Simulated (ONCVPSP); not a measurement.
# Cr: generating and testing an ONCV potential

Task: generate the file, and judge it by its errors in other configurations, its logarithmic derivatives, its ghosts and its cutoff.

The numbers are computed with ONCVPSP 4.0.1 (PBE, scalar-relativistic, spin-unpolarised reference atom).

## 1. The design

Typed settings, in words:

- element: chromium (Cr, Z = 24)
- type: optimised norm-conserving Vanderbilt (ONCV)
- frozen core: [Ne]
- valence charge: 14
- reference configuration: 3s2 3p6 3d5 4s1
- partial waves: 3s+4s: rc 1.75 bohr, ncon 4, nbas 7, qcut 7.8 1/bohr, 2 projectors; 3p: rc 1.20 bohr, ncon 5, nbas 10, qcut 10.8 1/bohr, 2 projectors, debl 0.5 Ha; 3d: rc 2.06 bohr, ncon 5, nbas 10, qcut 6.6 1/bohr, 2 projectors, debl 1.5 Ha
- local potential: polynomial inside 1.10 bohr (lpopt 4, dvloc0 1 Ha)
- core correction: Teter function, fcfact 4.75, rcfact 1.6

The outer shells as boxes (Hund's rule for the drawing; the calculation is spin-unpolarised):

```
[Ne] core
3s [↑↓]
3p [↑↓][↑↓][↑↓]
3d [↑ ][↑ ][↑ ][↑ ][↑ ]
4s [↑ ]
```

The nodes and maxima of the atom's own shells, from an earlier all-electron run, set the scale for the radii.

All-electron outer shells of the reference configuration (PBE, scalar-relativistic, ld1.x):

```
shell  level (eV)  outermost node (bohr)  outermost maximum (bohr)
   2p     -560.70                      –                      0.20
   3s      -73.99                   0.36                      0.78
   3p      -45.44                   0.33                      0.80
   4s       -4.01                   1.12                      2.74
   3d       -2.91                      –                      0.84
   4p       -0.99                   1.25                      3.94
```

## 2. The generation run

File Cr.dat:

```
# ATOM AND REFERENCE CONFIGURATION
# atsym  z   nc   nv     iexc    psfile
  Cr 24.00    3    4        4      upf
#
#   n    l    f
    1    0    2.00
    2    0    2.00
    2    1    6.00
    3    0    2.00
    3    1    6.00
    3    2    5.00
    4    0    1.00
#
# PSEUDOPOTENTIAL AND OPTIMIZATION
# lmax
    2
#
#   l,   rc,      ep,       ncon, nbas, qcut
    0    1.75    0.00    4    7    7.80
    1    1.20    0.00    5   10   10.80
    2    2.06    0.00    5   10    6.60
#
# LOCAL POTENTIAL
# lloc, lpopt,  rc(5),   dvloc0
    4    4    1.10    1.00
#
# VANDERBILT-KLEINMAN-BYLANDER PROJECTORs
# l, nproj, debl
    0    2    3.30
    1    2    0.50
    2    2    1.50
#
# MODEL CORE CHARGE
# icmod, fcfact, rcfact
    3    4.75    1.60
#
# LOG DERIVATIVE ANALYSIS
# epsh1, epsh2, depsh
   -4.00    5.00    0.02
#
# OUTPUT GRID
# rlmax, drl
    6.00    0.01
#
# TEST CONFIGURATIONS
# ncnf
    4
# nvcnf
#   n    l    f
    4
    3    0    2.00
    3    1    6.00
    3    2    5.00
    4    0    0.00
#
    4
    3    0    2.00
    3    1    6.00
    3    2    4.00
    4    0    0.00
#
    4
    3    0    2.00
    3    1    6.00
    3    2    3.00
    4    0    0.00
#
    4
    3    0    2.00
    3    1    6.00
    3    2    4.00
    4    0    2.00
#
```

Launch:

```console
$ oncvpsp.x < Cr.dat > Cr.out
```

What the program wrote to Cr.out (without the consistency checks and plot data):

```text
ONCVPSP  (Optimized Norm-Conservinng Vanderbilt PSeudopotential)
scalar-relativistic version 4.0.1

#   n    l    f        energy (Ha)
    1    0    2.00    -2.1612152E+02
    2    0    2.00    -2.4517176E+01
    2    1    6.00    -2.0605301E+01
    3    0    2.00    -2.7191384E+00
    3    1    6.00    -1.6700090E+00
    3    2    5.00    -1.0706025E-01
    4    0    1.00    -1.4726729E-01

Reference configufation results
  iterations    45
  all-electron total energy (Ha)   -1.05052795D+03

Begin loop to  construct optimized pseudo wave functions
and semi-local pseudopoentials for all angular momenta

Calculating optimized projector #   1

 for l=   0

    Fraction of norm inside rc  0.979829
    Optimizing pswf for qcut=   7.80 a_B^-1,  ecut=  30.42 Ha
    Residual kinetic energy error=  7.26D-08 Ha

    Energy error per electron        Cutoff
         Ha          eV             Ha
         0.01000     0.27211        7.30
         0.00100     0.02721        9.73
         0.00010     0.00272       18.72
         0.00001     0.00027       23.29

Calculating optimized projector #   2

 for l=   0

    Fraction of norm inside rc  0.066073
    Optimizing pswf for qcut=   7.80 a_B^-1,  ecut=  30.42 Ha
    Residual kinetic energy error=  2.69D-07 Ha

    Energy error per electron        Cutoff
         Ha          eV             Ha
         0.01000     0.27211        5.14
         0.00100     0.02721        7.92
         0.00010     0.00272       19.23
         0.00001     0.00027       24.57

WARNING wellstate: negative energy specified for n= 4 l=  1
WARNING scattering state with energy  0.25000000
WARNING will be used for the first projector

   Wellstate for l =  1  n =  4
     eigenvalue =   0.2500
     asymptotic potential =   0.7500
     half-point radius =  3.7325

Calculating optimized projector #   1

 for l=   1

    Fraction of norm inside rc  0.763112
    Optimizing pswf for qcut=  10.81 a_B^-1,  ecut=  58.47 Ha
    Residual kinetic energy error=  5.57D-06 Ha

    Energy error per electron        Cutoff
         Ha          eV             Ha
         0.01000     0.27211       19.15
         0.00100     0.02721       24.84
         0.00010     0.00272       45.38
         0.00001     0.00027       55.08

Calculating optimized projector #   2

 for l=   1

    Fraction of norm inside rc  0.053871
    Optimizing pswf for qcut=  10.81 a_B^-1,  ecut=  58.47 Ha
    Residual kinetic energy error=  1.23D-06 Ha

    Energy error per electron        Cutoff
         Ha          eV             Ha
         0.01000     0.27211       15.31
         0.00100     0.02721       21.14
         0.00010     0.00272       27.92
         0.00001     0.00027       49.87

   Wellstate for l =  2  n =  5
     eigenvalue =   1.3929
     asymptotic potential =   1.8929
     half-point radius =  4.5190

Calculating optimized projector #   1

 for l=   2

    Fraction of norm inside rc  0.786951
    Optimizing pswf for qcut=   6.60 a_B^-1,  ecut=  21.76 Ha
    Residual kinetic energy error=  4.95D-04 Ha

    Energy error per electron        Cutoff
         Ha          eV             Ha
         0.01000     0.27211       17.32
         0.00100     0.02721       20.58
         0.00010     0.00272       60.47
         0.00001     0.00027       92.58

Calculating optimized projector #   2

 for l=   2

    Fraction of norm inside rc  0.160133
    Optimizing pswf for qcut=   6.60 a_B^-1,  ecut=  21.76 Ha
    Residual kinetic energy error=  1.96D-03 Ha

    Energy error per electron        Cutoff
         Ha          eV             Ha
         0.01000     0.27211       18.62
         0.00100     0.02721       24.20
         0.00010     0.00272       93.22
         0.00001     0.00027      110.17

Construct Vanderbilt / Kleinmman-Bylander projectors

B matrix Hermiticity error, ll=   0
   1   2    1.7947E-04

  Orthonormal projector coefficients  4.6176E+00  1.0730E+00

B matrix Hermiticity error, ll=   1
   1   2    1.7807E-04

  Orthonormal projector coefficients -1.1393E+00  8.3205E-01

B matrix Hermiticity error, ll=   2
   1   2   -8.7124E-05

  Orthonormal projector coefficients -4.0193E+00 -1.7308E+00

Model core correction analysis
  based on d2Exc/dn_idn_j

d2excae - all-electron derivatives

   -4.180235D-02   -3.826241D-02   -2.366861D-02   -1.802919D-03
   -3.826274D-02   -3.623130D-02   -2.358604D-02   -2.225101D-03
   -2.366913D-02   -2.358634D-02   -2.132439D-02   -1.001994D-02
   -1.802591D-03   -2.224368D-03   -1.001582D-02   -3.307254D-02

d2excps - pseudofunction derivatives with no core correction

   -5.359486D-02   -4.075581D-02   -2.018923D-02   -2.675951D-03
   -4.075659D-02   -3.876277D-02   -2.276977D-02   -2.398286D-03
   -2.018913D-02   -2.276984D-02   -2.355006D-02   -9.653069D-03
   -2.676638D-03   -2.397598D-03   -9.648968D-03   -3.303865D-02

rms 2nd derivative error    3.448436E-03

rmatch, rhocmatch    0.4766   23.9472

Teter function model core charge with specified parameters

d2excps - pseudofunction derivatives with core correction

   -3.632007D-02   -3.363684D-02   -1.929998D-02   -1.689507D-03
   -3.363673D-02   -3.425752D-02   -2.228865D-02   -2.002595D-03
   -1.929989D-02   -2.228867D-02   -2.377821D-02   -9.587149D-03
   -1.689162D-03   -2.001868D-03   -9.583051D-03   -3.298289D-02

rms 2nd derivative error    2.793049E-03

Pseudoatom total energy  -85.043273

Diagnostic tests using Vanderbilt-Kleinman-Bylander pseudopotentials
  1 or more projectors used as specified by nproj input data

   l    rcore       rmatch      e in        delta e   norm test  slope test

   0   1.7560230   1.8093397  -2.7191384   0.0000026   1.0001454   1.0001264
   0   1.7560230   1.8093397  -0.1472673   0.0000013   1.0000193   1.0000145

   1   1.2046404   1.2412159  -1.6700090  -0.0000009   1.0001253   1.0001577
   1   1.2046404   1.2412159   0.2500000   0.0000301   1.0002850   1.0002850

   2   2.0638384   2.1265010  -0.1070602  -0.0000003   1.0000594   1.0000626
   2   2.0638384   2.1265010   1.3929398   0.0000168   1.0000880   1.0000880

 Testing for bound ghosts
   n   l    E NL Schr. Eq   E Basis Diag.   E Cutoff

   1   0       -2.719136       -2.719134     61.90
   2   0       -0.147266       -0.093058     61.90

   2   1       -1.670010       -1.669541    344.66

   3   2       -0.107061       -0.105210    130.14

 Testing for highly-localized positive-energy ghosts
       l    <radius>/rc     E Basis Diag.   E Cutoff

Test configuration 0

   n   l     f        eae           eps        diff
   1   0  2.0000 -216.12151506
   2   0  2.0000  -24.51717551
   2   1  6.0000  -20.60530078
   3   0  2.0000   -2.71913842   -2.71913580    2.62D-06
   3   1  6.0000   -1.67000899   -1.67000992   -9.29D-07
   3   2  5.0000   -0.10706025   -0.10706059   -3.43D-07
   4   0  1.0000   -0.14726729   -0.14726599    1.30D-06

    Total energies and differences
      AE_ref= -1.05052795D+03  AE_tst= -1.05052795D+03  dif=  0.00D+00
      PS_ref= -8.50432727D+01  PS_tst= -8.50432727D+01  dif=  1.56D-12
      PSP excitation error= -1.56D-12

Test configuration 1

   n   l     f        eae           eps        diff
   1   0  2.0000 -216.38041077
   2   0  2.0000  -24.76630002
   2   1  6.0000  -20.85527375
   3   0  2.0000   -2.97610283   -2.97774002   -1.64D-03
   3   1  6.0000   -1.92842173   -1.92892851   -5.07D-04
   3   2  5.0000   -0.36288425   -0.36384154   -9.57D-04

    Total energies and differences
      AE_ref= -1.05052795D+03  AE_tst= -1.05027432D+03  dif=  2.54D-01
      PS_ref= -8.50432727D+01  PS_tst= -8.47899480D+01  dif=  2.53D-01
      PSP excitation error=  3.07D-04

Test configuration 2

   n   l     f        eae           eps        diff
   1   0  2.0000 -216.90515256
   2   0  2.0000  -25.30647823
   2   1  6.0000  -21.39391800
   3   0  2.0000   -3.49658088   -3.49474834    1.83D-03
   3   1  6.0000   -2.44236908   -2.44072989    1.64D-03
   3   2  4.0000   -0.83993251   -0.83640035    3.53D-03

    Total energies and differences
      AE_ref= -1.05052795D+03  AE_tst= -1.04968441D+03  dif=  8.44D-01
      PS_ref= -8.50432727D+01  PS_tst= -8.42002997D+01  dif=  8.43D-01
      PSP excitation error=  5.73D-04

Test configuration 3

psatom: WARNING lschvkbb convergence error n,l,iter=   3   2   3
ea(ii),et,emin,emax -1.070606E-01 -1.177666E-01 -1.177666E-01 -1.177666E-01
run_config: WARNING for fully non-local PS atom, stg. 1
 WARNING no output for configuration 4

Test configuration 4

   n   l     f        eae           eps        diff
   1   0  2.0000 -216.26401019
   2   0  2.0000  -24.68123243
   2   1  6.0000  -20.76733166
   3   0  2.0000   -2.86513051   -2.85875589    6.37D-03
   3   1  6.0000   -1.81060040   -1.80668779    3.91D-03
   3   2  4.0000   -0.22031172   -0.21509562    5.22D-03
   4   0  2.0000   -0.18052478   -0.18129764   -7.73D-04

    Total energies and differences
      AE_ref= -1.05052795D+03  AE_tst= -1.05053161D+03  dif= -3.65D-03
      PS_ref= -8.50432727D+01  PS_tst= -8.50492756D+01  dif= -6.00D-03
      PSP excitation error=  2.35D-03
```

Run time: 5 s. Hardware: 1 thread, shared host.

The projector energies used in the p channel were -1.670, 0.250 Ha; the program set a typed value aside.

All-electron and pseudo partial waves u(r) = r·R(r), from the program's wave files:

| r (bohr) | 3p AE | 3p PS |
| --- | --- | --- |
| 0.103 | -0.4771 | 0.0480 |
| 0.206 | -0.4951 | 0.1832 |
| 0.309 | -0.0947 | 0.3800 |
| 0.412 | 0.3696 | 0.6018 |
| 0.515 | 0.7353 | 0.8094 |
| 0.618 | 0.9657 | 0.9691 |
| 0.721 | 1.0746 | 1.0614 |
| 0.824 | 1.0933 | 1.0848 |
| 0.927 | 1.0528 | 1.0505 |
| 1.030 | 0.9775 | 0.9773 |
| 1.133 | 0.8852 | 0.8850 |
| 1.236 | 0.7873 | 0.7872 |
| 1.339 | 0.6910 | 0.6909 |
| 1.442 | 0.6005 | 0.6004 |
| 1.545 | 0.5179 | 0.5178 |
| 1.648 | 0.4440 | 0.4439 |
| 1.751 | 0.3788 | 0.3788 |
| 1.854 | 0.3220 | 0.3220 |
| 1.957 | 0.2729 | 0.2729 |
| 2.060 | 0.2307 | 0.2307 |
| 2.163 | 0.1947 | 0.1946 |
| 2.266 | 0.1640 | 0.1639 |
| 2.369 | 0.1379 | 0.1379 |
| 2.472 | 0.1158 | 0.1158 |
| 2.575 | 0.0972 | 0.0972 |
| 2.678 | 0.0815 | 0.0815 |

Densities times 4π (e/bohr³); a dash where the program caps the true core:

| r (bohr) | pseudo valence | true core | model core |
| --- | --- | --- | --- |
| 0.103 | 11.85 | – | 107.4 |
| 0.309 | 18.67 | – | 67.11 |
| 0.515 | 23.78 | 14.08 | 25.01 |
| 0.721 | 21.47 | 0.7568 | 4.88 |
| 0.927 | 14.54 | 0.03912 | 0.3385 |
| 1.133 | 8.011 | 0.002043 | 0.0001447 |
| 1.339 | 3.868 | 0.0001091 | 0.001674 |
| 1.545 | 1.779 | 5.943e-06 | 8.98e-06 |
| 1.751 | 0.8948 | 3.48e-07 | 6.814e-05 |
| 1.957 | 0.5153 | 0 | 3.56e-06 |
| 2.163 | 0.325 | 0 | 5.456e-06 |
| 2.369 | 0.2195 | 0 | 0 |
| 2.575 | 0.1559 | 0 | 0 |

## 3. Transferability, from the output's test configurations

1 test gave no usable energy difference (3s2 3p6 3d3 4s0).

Excitation and ionisation energies from 3s2 3p6 3d5 4s1, with the error of the potential.

| valence configuration | charge | ΔE all-electron (eV) | error AE − PS (meV) |
| --- | --- | --- | --- |
| 3s2 3p6 3d5 4s0 | +1 | 6.902 | +8.4 |
| 3s2 3p6 3d4 4s0 | +2 | 22.954 | +16 |
| 3s2 3p6 3d4 4s2 | 0 | -0.099 | +64 |

## 4. Scattering by logarithmic derivatives

Taken from the files of the generation run. The phase is arctan(r·R′/R) of the radial function R, unwrapped, with energies in Ha. A pole is an energy at which the radial function vanishes at the test radius. The pseudo phase is shifted by a multiple of π to meet the all-electron one at the reference energy. Levels narrower than the energy grid can be missing from the poles. The last column is the largest difference on the grid between −0.5 and +0.5 Ha.

| channel | radius (bohr) | reference (Ha) | poles AE | poles PS | window around the reference with phases within 0.05 rad (Ha) | largest difference near zero (rad) |
| --- | --- | --- | --- | --- | --- | --- |
| s | 1.78 | -0.15 | -2.56, 4.41 | -2.56, 4.39 | the whole range | 0.000 |
| p | 1.22 | -1.67 | 0.15 | 0.15 | the whole range | 0.000 |
| d | 2.09 | -0.11 | 0.16, 3.83 | 0.16, 3.90 | the whole range | 0.000 |

Phases (rad) along the scan:

| E (Ha) | d AE | d PS | s AE | s PS |
| --- | --- | --- | --- | --- |
| -3.98 | 1.370 | 1.370 | 1.228 | 1.228 |
| -3.50 | 1.354 | 1.354 | 1.118 | 1.118 |
| -3.02 | 1.334 | 1.334 | 0.392 | 0.392 |
| -2.54 | 1.308 | 1.308 | -1.584 | -1.584 |
| -2.06 | 1.271 | 1.271 | -1.782 | -1.782 |
| -1.58 | 1.214 | 1.214 | -1.887 | -1.887 |
| -1.10 | 1.105 | 1.105 | -1.998 | -1.998 |
| -0.62 | 0.778 | 0.778 | -2.162 | -2.162 |
| -0.14 | -1.029 | -1.029 | -2.467 | -2.467 |
| 0.34 | -1.724 | -1.724 | -3.076 | -3.076 |
| 0.82 | -2.091 | -2.091 | -3.792 | -3.792 |
| 1.30 | -2.981 | -2.981 | -4.190 | -4.190 |
| 1.78 | -4.071 | -4.070 | -4.386 | -4.386 |
| 2.26 | -4.415 | -4.413 | -4.497 | -4.498 |
| 2.74 | -4.556 | -4.554 | -4.570 | -4.570 |
| 3.22 | -4.638 | -4.635 | -4.622 | -4.622 |
| 3.70 | -4.698 | -4.692 | -4.663 | -4.663 |
| 4.18 | -4.751 | -4.740 | -4.697 | -4.698 |
| 4.66 | -4.808 | -4.787 | -4.728 | -4.730 |

## 5. Convergence and ghost test

Read off the output, the cutoffs (Ha) at which the residual kinetic energy of the hardest occupied pseudo-wave falls to 1 and 0.1 mHa per electron: 25 Ha and 60 Ha.

The program's own ghost test: no bound ghost flagged; no localised positive-energy state flagged.

Cutoff (Ha) at which the first wave of each channel reaches a given error (Ha per electron):

| error | s | p | d |
| --- | --- | --- | --- |
| 1.0e-02 | 7.3 | 19.2 | 17.3 |
| 3.2e-03 | 8.5 | 21.9 | 18.9 |
| 1.0e-03 | 9.7 | 24.8 | 20.6 |
| 3.2e-04 | 15.3 | 37.1 | 26.0 |
| 1.0e-04 | 18.7 | 45.4 | 60.5 |
| 3.2e-05 | 21.4 | 50.3 | 84.7 |
| 1.0e-05 | 23.3 | 55.1 | 92.6 |

## 6. Results

```
                                                quantity                                           value
  cutoffs for 1 and 0.1 mHa per electron, occupied waves                                 25 Ha and 60 Ha
                                            bound ghosts                                      none found
                                          GHOST(+) flags                              none at low energy
                            largest test error (AE − PS)  +64 meV, for 3s2 3p6 3d4 4s2 (1 test unsolved)
largest phase difference near zero energy, channels read                                       0.000 rad
 rms error of d²Exc/dn², without and with the model core                               3.45 and 2.79 mHa
                 projector energies reset by the program                             p: -1.670, 0.250 Ha
```

What this shows: By total energies transferability is fair where solved: the largest error is 64 meV on 0.1 eV, for 3s2 3p6 3d4 4s2. Of the tests 1 gave no usable energy difference, which is a warning in itself. The potential is of middling hardness: the looser tolerance needs 25 Ha. At the looser tolerance the 3p wave is the slowest; 3d needs 21 Ha. It is free of bound ghosts as far as tested. Near zero energy the phases of the channels with partial waves agree within 0.001 rad. All of this concerns the isolated atom, not yet a solid.
